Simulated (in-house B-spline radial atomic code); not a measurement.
# Ce²⁺: a test of the box radius

Aim: see how the result and the number of iterations for Ce²⁺ depend on the box radius.

Method: non-relativistic r2SCAN, spherical fractional occupations, point nucleus, basis-set limit. Code: in-house B-spline radial atomic code version 1.

### 1 The atom as given

* element: cerium (Z = 58)
* charge: +2
* electrons: 56
* configuration: [Xe] 4f2
* Hamiltonian: non-relativistic
* nucleus: point

The outer shells:

[Xe] 4f2
```
[Xe] core
4f [↑ ][↑ ][  ][  ][  ][  ][  ]
```

The boxes only draw the filling; these runs are spin-restricted and spherical.

A run counts as converged when the orbital gradient is under the tolerance times 58 hartree (or under the basis's noise floor) and the energy moved by less than 1e-8 hartree times the root of its size. Energy differences under 3e-05 hartree are noise.

Input settings:

```ini
Z = 58
electrons = 56.0
configuration = [Xe] 4f2
hamiltonian = nr
method = r2scan
spin_polarised = False
knot_spacing = 0.22
spline_order = 8
gauss_points = 12
box_radius = 22.22
max_iterations = 70
damping = 0.5
damped_steps = 3
diis_vectors = 10
tolerance = 1e-08
start = Thomas-Fermi
```

From the earlier run of the reference: total energy -8569.274395 hartree. Levels, eight at most:

```tsv
orbital	occupation	energy (eV)	<r> (bohr)
3p	6	-1155.25	0.2830
3d	10	-891.76	0.2541
4s	2	-267.68	0.6694
4p	6	-214.26	0.6906
4d	10	-120.96	0.7475
5s	2	-47.311	1.628
5p	6	-33.204	1.821
4f	2	-14.801	1.122
```

### 2 Box radius 0.89

The settings differ from step 1 so:

```diff
@@ -9,3 +9,3 @@
 gauss_points = 12
-box_radius = 22.22
+box_radius = 0.89
 max_iterations = 70
```

Run with:

```bash
python run_scf.py task.json out
```

One command runs all members of the session, one after another, from task.json.

The program writes no log. Results of the run, from its result record (rounded, main fields):

```text
status: converged
warnings: ["3s reaches the box edge", "3p reaches the box edge", "3d reaches the box edge", "4s has a positive eigenvalue: unbound, held by the box", "4p has a positive eigenvalue: unbound, held by the box", "4d has a positive eigenvalue: unbound, held by the box", "5s has a positive eigenvalue: unbound, held by the box", "5p has a positive eigenvalue: unbound, held by the box", "4f has a positive eigenvalue: unbound, held by the box"]
scf [iteration, energy, orbital gradient]:
  - [1, -8121.6642988, 0.156]
  - [2, -8121.68095825, 0.00341]
  - [3, -8121.68098554, 0.00179]
  - [4, -8121.6809901, 0.00094]
  - [5, -8121.68099115, 8.73e-05]
  - [6, -8121.68099117, 1.59e-05]
  - [7, -8121.68099117, 5.04e-07]
energy [hartree]: {"total": -8121.68099117, "kinetic": 9798.49643687, "nuclear": -21942.7639793, "coulomb": 4259.53898, "xc": -236.95242879}
orbitals [hartree, bohr; first row names the columns]:
  - ["name", "occ", "eps", "<r>"]
  - ["1s", 2.0, -1382.1052, 0.026199]
  - ["2s", 2.0, -195.39226, 0.1127]
  - ["2p", 6.0, -182.81899, 0.095913]
  - ["3s", 2.0, -28.264624, 0.30582]
  - ["3p", 6.0, -22.831867, 0.29793]
  - ["3d", 10.0, -12.476854, 0.27332]
  - ["4s", 2.0, 7.6164303, 0.53915]
  - ["4p", 6.0, 9.9605866, 0.53495]
  - ["4d", 10.0, 14.000103, 0.52401]
  - ["5s", 2.0, 44.639463, 0.52245]
  - ["5p", 6.0, 45.631648, 0.51368]
  - ["4f", 2.0, 17.708496, 0.53026]
sum_r [bohr^k]: {"-1": 378.3235, "1": 20.70127, "2": 10.6056}
energy_minus_base [hartree]: 447.593404
```

It took 0.05 s on 1 thread, shared host.

energy_minus_base is the energy less that of the reference run. Meta-GGA runs start from a PBE run whose iterations are not counted.

It converged, but the warnings show orbitals that are unbound or carry amplitude at the edge of the box (from a small box or a coarse basis), so the numbers can't be trusted as the atom's.

### 3 Box radius 1.33

The settings differ from step 2 so:

```diff
@@ -9,3 +9,3 @@
 gauss_points = 12
-box_radius = 0.89
+box_radius = 1.33
 max_iterations = 70
```

Main fields:

```text
status: converged
warnings: ["3s reaches the box edge", "3p reaches the box edge", "3d reaches the box edge", "4s reaches the box edge", "4p reaches the box edge", "4d has a positive eigenvalue: unbound, held by the box", "5s has a positive eigenvalue: unbound, held by the box", "5p has a positive eigenvalue: unbound, held by the box", "4f has a positive eigenvalue: unbound, held by the box"]
scf [iteration, energy, orbital gradient]:
  - [1, -8481.91709303, 0.119]
  - [2, -8481.9291239, 0.00228]
  - [3, -8481.92913484, 0.00111]
  - [4, -8481.92913719, 0.000544]
  - [5, -8481.92913788, 3.28e-05]
  - [6, -8481.92913789, 4.52e-06]
  - [7, -8481.92913789, 3.82e-07]
energy [hartree]: {"total": -8481.92913789, "kinetic": 8862.99219017, "nuclear": -20813.2659966, "coulomb": 3683.2396663, "xc": -214.894997738}
orbitals [hartree, bohr; first row names the columns]:
  - ["name", "occ", "eps", "<r>"]
  - ["1s", 2.0, -1400.8676, 0.02619]
  - ["2s", 2.0, -211.73795, 0.1122]
  - ["2p", 6.0, -199.57769, 0.095421]
  - ["3s", 2.0, -40.363635, 0.29539]
  - ["3p", 6.0, -35.101075, 0.2859]
  - ["3d", 10.0, -25.284617, 0.25779]
  - ["4s", 2.0, -4.4192057, 0.67148]
  - ["4p", 6.0, -2.4430596, 0.6833]
  - ["4d", 10.0, 1.1042224, 0.70137]
  - ["5s", 2.0, 9.5405195, 0.81564]
  - ["5p", 6.0, 10.914595, 0.80305]
  - ["4f", 2.0, 5.525146, 0.71401]
sum_r [bohr^k]: {"-1": 358.8494, "1": 26.06744, "2": 18.33106}
energy_minus_base [hartree]: 87.3452568
```

It took 0.06 s on 1 thread, shared host.

It converged, but the warnings show orbitals that are unbound or carry amplitude at the edge of the box (from a small box or a coarse basis), so the numbers can't be trusted as the atom's.

### 4 Box radius 2.22

The settings differ from step 3 so:

```diff
@@ -9,3 +9,3 @@
 gauss_points = 12
-box_radius = 1.33
+box_radius = 2.22
 max_iterations = 70
```

Main fields:

```text
status: converged
warnings: ["4s reaches the box edge", "4p reaches the box edge", "4d reaches the box edge", "5s reaches the box edge", "5p has a positive eigenvalue: unbound, held by the box", "4f has a positive eigenvalue: unbound, held by the box"]
scf [iteration, energy, orbital gradient]:
  - [1, -8562.18577525, 0.105]
  - [2, -8562.19468224, 0.0027]
  - [3, -8562.19477574, 0.000781]
  - [4, -8562.1947777, 0.000403]
  - [5, -8562.194778, 2.35e-05]
  - [6, -8562.194778, 1.38e-05]
  - [7, -8562.19477801, 3.39e-06]
  - [8, -8562.19477801, 1.02e-07]
energy [hartree]: {"total": -8562.19477801, "kinetic": 8598.8034511, "nuclear": -20367.2057256, "coulomb": 3411.32978687, "xc": -205.122290423}
orbitals [hartree, bohr; first row names the columns]:
  - ["name", "occ", "eps", "<r>"]
  - ["1s", 2.0, -1408.3367, 0.026187]
  - ["2s", 2.0, -218.55122, 0.11209]
  - ["2p", 6.0, -206.4857, 0.095309]
  - ["3s", 2.0, -46.239374, 0.29303]
  - ["3p", 6.0, -41.01753, 0.28319]
  - ["3d", 10.0, -31.326086, 0.2544]
  - ["4s", 2.0, -8.5858071, 0.67484]
  - ["4p", 6.0, -6.6364704, 0.69843]
  - ["4d", 10.0, -3.2444326, 0.76203]
  - ["5s", 2.0, -0.43433322, 1.3242]
  - ["5p", 6.0, 0.30505133, 1.3455]
  - ["4f", 2.0, 0.66011159, 0.94428]
sum_r [bohr^k]: {"-1": 351.1587, "1": 31.44792, "2": 30.4502}
energy_minus_base [hartree]: 7.07961667
```

Wall time 0.06 s (1 thread, shared host).

It converged, but the warnings show orbitals that are unbound or carry amplitude at the edge of the box (from a small box or a coarse basis), so the numbers can't be trusted as the atom's.

### 5 Box radius 3.33

The settings differ from step 4 so:

```diff
@@ -9,3 +9,3 @@
 gauss_points = 12
-box_radius = 2.22
+box_radius = 3.33
 max_iterations = 70
```

Main fields:

```text
status: converged
warnings: ["4p reaches the box edge", "4d reaches the box edge", "5s reaches the box edge", "5p reaches the box edge", "4f reaches the box edge"]
scf [iteration, energy, orbital gradient]:
  - [1, -8568.78502246, 0.103]
  - [2, -8568.79367067, 0.00298]
  - [3, -8568.79381393, 0.000768]
  - [4, -8568.7938147, 0.000384]
  - [5, -8568.79381494, 1.74e-05]
  - [6, -8568.79381495, 3.56e-06]
  - [7, -8568.79381495, 4.68e-07]
energy [hartree]: {"total": -8568.79381494, "kinetic": 8569.84479386, "nuclear": -20287.6964139, "coulomb": 3352.29294923, "xc": -203.235144144}
orbitals [hartree, bohr; first row names the columns]:
  - ["name", "occ", "eps", "<r>"]
  - ["1s", 2.0, -1409.6777, 0.026187]
  - ["2s", 2.0, -219.81648, 0.11208]
  - ["2p", 6.0, -207.75876, 0.0953]
  - ["3s", 2.0, -47.436518, 0.29286]
  - ["3p", 6.0, -42.217644, 0.28299]
  - ["3d", 10.0, -32.534156, 0.25417]
  - ["4s", 2.0, -9.616847, 0.66993]
  - ["4p", 6.0, -7.6550405, 0.69144]
  - ["4d", 10.0, -4.2305538, 0.7497]
  - ["5s", 2.0, -1.5758795, 1.5828]
  - ["5p", 6.0, -1.0323315, 1.6937]
  - ["4f", 2.0, -0.34024392, 1.0626]
sum_r [bohr^k]: {"-1": 349.7879, "1": 34.11218, "2": 39.66088}
energy_minus_base [hartree]: 0.480579733
```

Run time: 0.06 s. Hardware: 1 thread, shared host.

It converged, but the warnings show orbitals that are unbound or carry amplitude at the edge of the box (from a small box or a coarse basis), so the numbers can't be trusted as the atom's.

### 6 Box radius 4.44

The settings differ from step 5 so:

```diff
@@ -9,3 +9,3 @@
 gauss_points = 12
-box_radius = 3.33
+box_radius = 4.44
 max_iterations = 70
```

Main fields:

```text
status: converged
warnings: ["5s reaches the box edge", "5p reaches the box edge", "4f reaches the box edge"]
scf [iteration, energy, orbital gradient]:
  - [1, -8569.23299743, 0.103]
  - [2, -8569.2417055, 0.00293]
  - [3, -8569.24185188, 0.000768]
  - [4, -8569.24185305, 0.000375]
  - [5, -8569.24185341, 1.39e-05]
  - [6, -8569.24185342, 4.07e-06]
  - [7, -8569.24185342, 2.64e-06]
  - [8, -8569.24185342, 1.04e-07]
energy [hartree]: {"total": -8569.24185342, "kinetic": 8566.80893269, "nuclear": -20274.9861657, "coulomb": 3341.85405355, "xc": -202.918673956}
orbitals [hartree, bohr; first row names the columns]:
  - ["name", "occ", "eps", "<r>"]
  - ["1s", 2.0, -1409.8946, 0.026187]
  - ["2s", 2.0, -220.02607, 0.11208]
  - ["2p", 6.0, -207.96904, 0.095299]
  - ["3s", 2.0, -47.640357, 0.29284]
  - ["3p", 6.0, -42.421725, 0.28297]
  - ["3d", 10.0, -32.738855, 0.25415]
  - ["4s", 2.0, -9.8061986, 0.66948]
  - ["4p", 6.0, -7.8432036, 0.69074]
  - ["4d", 10.0, -4.4149171, 0.74773]
  - ["5s", 2.0, -1.7173238, 1.6256]
  - ["5p", 6.0, -1.1974215, 1.7998]
  - ["4f", 2.0, -0.51504767, 1.1004]
sum_r [bohr^k]: {"-1": 349.5687, "1": 34.88465, "2": 43.14405}
energy_minus_base [hartree]: 0.0325412623
```

It took 0.07 s on 1 thread, shared host.

It converged, but the warnings show orbitals that are unbound or carry amplitude at the edge of the box (from a small box or a coarse basis), so the numbers can't be trusted as the atom's.

### 7 Box radius 6.67

The settings differ from step 6 so:

```diff
@@ -9,3 +9,3 @@
 gauss_points = 12
-box_radius = 4.44
+box_radius = 6.67
 max_iterations = 70
```

Main fields:

```text
status: converged
warnings: ["5s reaches the box edge", "5p reaches the box edge", "4f reaches the box edge"]
scf [iteration, energy, orbital gradient]:
  - [1, -8569.26528344, 0.103]
  - [2, -8569.27409108, 0.00288]
  - [3, -8569.27422369, 0.000764]
  - [4, -8569.27422548, 0.000371]
  - [5, -8569.2742259, 2.28e-05]
  - [6, -8569.2742259, 1.27e-05]
  - [7, -8569.27422591, 2.59e-06]
  - [8, -8569.27422591, 3.85e-07]
energy [hartree]: {"total": -8569.27422591, "kinetic": 8566.4931178, "nuclear": -20273.0870061, "coulomb": 3340.18898655, "xc": -202.869324121}
orbitals [hartree, bohr; first row names the columns]:
  - ["name", "occ", "eps", "<r>"]
  - ["1s", 2.0, -1409.9273, 0.026187]
  - ["2s", 2.0, -220.05843, 0.11208]
  - ["2p", 6.0, -208.00141, 0.095299]
  - ["3s", 2.0, -47.672623, 0.29284]
  - ["3p", 6.0, -42.454, 0.28297]
  - ["3d", 10.0, -32.771146, 0.25415]
  - ["4s", 2.0, -9.8366579, 0.66941]
  - ["4p", 6.0, -7.8734864, 0.69064]
  - ["4d", 10.0, -4.4446789, 0.74747]
  - ["5s", 2.0, -1.7382797, 1.6277]
  - ["5p", 6.0, -1.2199017, 1.8205]
  - ["4f", 2.0, -0.54340452, 1.1205]
sum_r [bohr^k]: {"-1": 349.536, "1": 35.05015, "2": 44.05215}
energy_minus_base [hartree]: 0.000168768256
```

Run time: 0.08 s. Hardware: 1 thread, shared host.

It converged, but the warnings show orbitals that are unbound or carry amplitude at the edge of the box (from a small box or a coarse basis), so the numbers can't be trusted as the atom's.

### 8 Box radius 11.11

The settings differ from step 7 so:

```diff
@@ -9,3 +9,3 @@
 gauss_points = 12
-box_radius = 6.67
+box_radius = 11.11
 max_iterations = 70
```

Main fields:

```text
status: converged
scf [iteration, energy, orbital gradient]:
  - [1, -8569.26545602, 0.103]
  - [2, -8569.27426033, 0.00288]
  - [3, -8569.27439324, 0.000764]
  - [4, -8569.27439507, 0.000371]
  - [5, -8569.2743955, 2.34e-05]
  - [6, -8569.2743955, 1.36e-05]
  - [7, -8569.27439551, 2.55e-06]
  - [8, -8569.27439551, 4.14e-07]
energy [hartree]: {"total": -8569.27439551, "kinetic": 8566.49086047, "nuclear": -20273.0553574, "coulomb": 3340.15860685, "xc": -202.868505447}
orbitals [hartree, bohr; first row names the columns]:
  - ["name", "occ", "eps", "<r>"]
  - ["1s", 2.0, -1409.9278, 0.026187]
  - ["2s", 2.0, -220.05901, 0.11208]
  - ["2p", 6.0, -208.00198, 0.095299]
  - ["3s", 2.0, -47.673229, 0.29284]
  - ["3p", 6.0, -42.454605, 0.28297]
  - ["3d", 10.0, -32.771749, 0.25415]
  - ["4s", 2.0, -9.8372231, 0.66941]
  - ["4p", 6.0, -7.8740461, 0.69064]
  - ["4d", 10.0, -4.445225, 0.74746]
  - ["5s", 2.0, -1.7386324, 1.6277]
  - ["5p", 6.0, -1.2202306, 1.8206]
  - ["4f", 2.0, -0.5439251, 1.1221]
sum_r [bohr^k]: {"-1": 349.5354, "1": 35.05391, "2": 44.0784}
energy_minus_base [hartree]: -8.31749276e-07
```

It took 0.08 s on 1 thread, shared host.

### 9 Box radius 44.44

The settings differ from step 8 so:

```diff
@@ -9,3 +9,3 @@
 gauss_points = 12
-box_radius = 11.11
+box_radius = 44.44
 max_iterations = 70
```

Main fields:

```text
status: converged
scf [iteration, energy, orbital gradient]:
  - [1, -8569.26545643, 0.103]
  - [2, -8569.27425939, 0.00288]
  - [3, -8569.27439234, 0.000764]
  - [4, -8569.27439417, 0.000371]
  - [5, -8569.2743946, 2.34e-05]
  - [6, -8569.2743946, 1.36e-05]
  - [7, -8569.2743946, 2.54e-06]
  - [8, -8569.2743946, 4.11e-07]
energy [hartree]: {"total": -8569.27439461, "kinetic": 8566.49086973, "nuclear": -20273.0553707, "coulomb": 3340.15861004, "xc": -202.86850362}
orbitals [hartree, bohr; first row names the columns]:
  - ["name", "occ", "eps", "<r>"]
  - ["1s", 2.0, -1409.9278, 0.026187]
  - ["2s", 2.0, -220.05901, 0.11208]
  - ["2p", 6.0, -208.00198, 0.095299]
  - ["3s", 2.0, -47.673229, 0.29284]
  - ["3p", 6.0, -42.454605, 0.28297]
  - ["3d", 10.0, -32.771749, 0.25415]
  - ["4s", 2.0, -9.8372229, 0.66941]
  - ["4p", 6.0, -7.874046, 0.69064]
  - ["4d", 10.0, -4.4452249, 0.74746]
  - ["5s", 2.0, -1.7386323, 1.6277]
  - ["5p", 6.0, -1.2202305, 1.8206]
  - ["4f", 2.0, -0.54392527, 1.1221]
sum_r [bohr^k]: {"-1": 349.5354, "1": 35.05391, "2": 44.07843}
energy_minus_base [hartree]: 7.19483069e-08
```

Wall time 0.1 s (1 thread, shared host).

### 10 Box radius 88.88

The settings differ from step 9 so:

```diff
@@ -9,3 +9,3 @@
 gauss_points = 12
-box_radius = 44.44
+box_radius = 88.88
 max_iterations = 70
```

Main fields:

```text
status: converged
scf [iteration, energy, orbital gradient]:
  - [1, -8569.26545643, 0.103]
  - [2, -8569.27425939, 0.00288]
  - [3, -8569.27439234, 0.000764]
  - [4, -8569.27439417, 0.000371]
  - [5, -8569.2743946, 2.34e-05]
  - [6, -8569.2743946, 1.36e-05]
  - [7, -8569.2743946, 2.54e-06]
  - [8, -8569.2743946, 4.11e-07]
energy [hartree]: {"total": -8569.27439461, "kinetic": 8566.49086973, "nuclear": -20273.0553707, "coulomb": 3340.15861004, "xc": -202.86850362}
orbitals [hartree, bohr; first row names the columns]:
  - ["name", "occ", "eps", "<r>"]
  - ["1s", 2.0, -1409.9278, 0.026187]
  - ["2s", 2.0, -220.05901, 0.11208]
  - ["2p", 6.0, -208.00198, 0.095299]
  - ["3s", 2.0, -47.673229, 0.29284]
  - ["3p", 6.0, -42.454605, 0.28297]
  - ["3d", 10.0, -32.771749, 0.25415]
  - ["4s", 2.0, -9.8372229, 0.66941]
  - ["4p", 6.0, -7.874046, 0.69064]
  - ["4d", 10.0, -4.4452249, 0.74746]
  - ["5s", 2.0, -1.7386323, 1.6277]
  - ["5p", 6.0, -1.2202305, 1.8206]
  - ["4f", 2.0, -0.54392527, 1.1221]
sum_r [bohr^k]: {"-1": 349.5354, "1": 35.05391, "2": 44.07843}
energy_minus_base [hartree]: 7.19919626e-08
```

Run time: 0.14 s. Hardware: 1 thread, shared host.

### 11 What each setting did

| run | outcome | iterations | energy less the reference (hartree) |
| --- | --- | --- | --- |
| reference | converged | 8 | 0 |
| box radius 0.89 | converged | 7 | +448 |
| box radius 1.33 | converged | 7 | +87.3 |
| box radius 2.22 | converged | 8 | +7.08 |
| box radius 3.33 | converged | 7 | +0.481 |
| box radius 4.44 | converged | 8 | +0.0325 |
| box radius 6.67 | converged | 8 | +0.000169 |
| box radius 11.11 | converged | 8 | below noise |
| box radius 44.44 | converged | 8 | below noise |
| box radius 88.88 | converged | 8 | below noise |

Of 9 changed inputs, 3 gave the reference energy within 3e-05 hartree and 6 converged to another value. The worst converged miss is +448 hartree (box radius 0.89): so small a box squeezes the electrons and raises the energy.
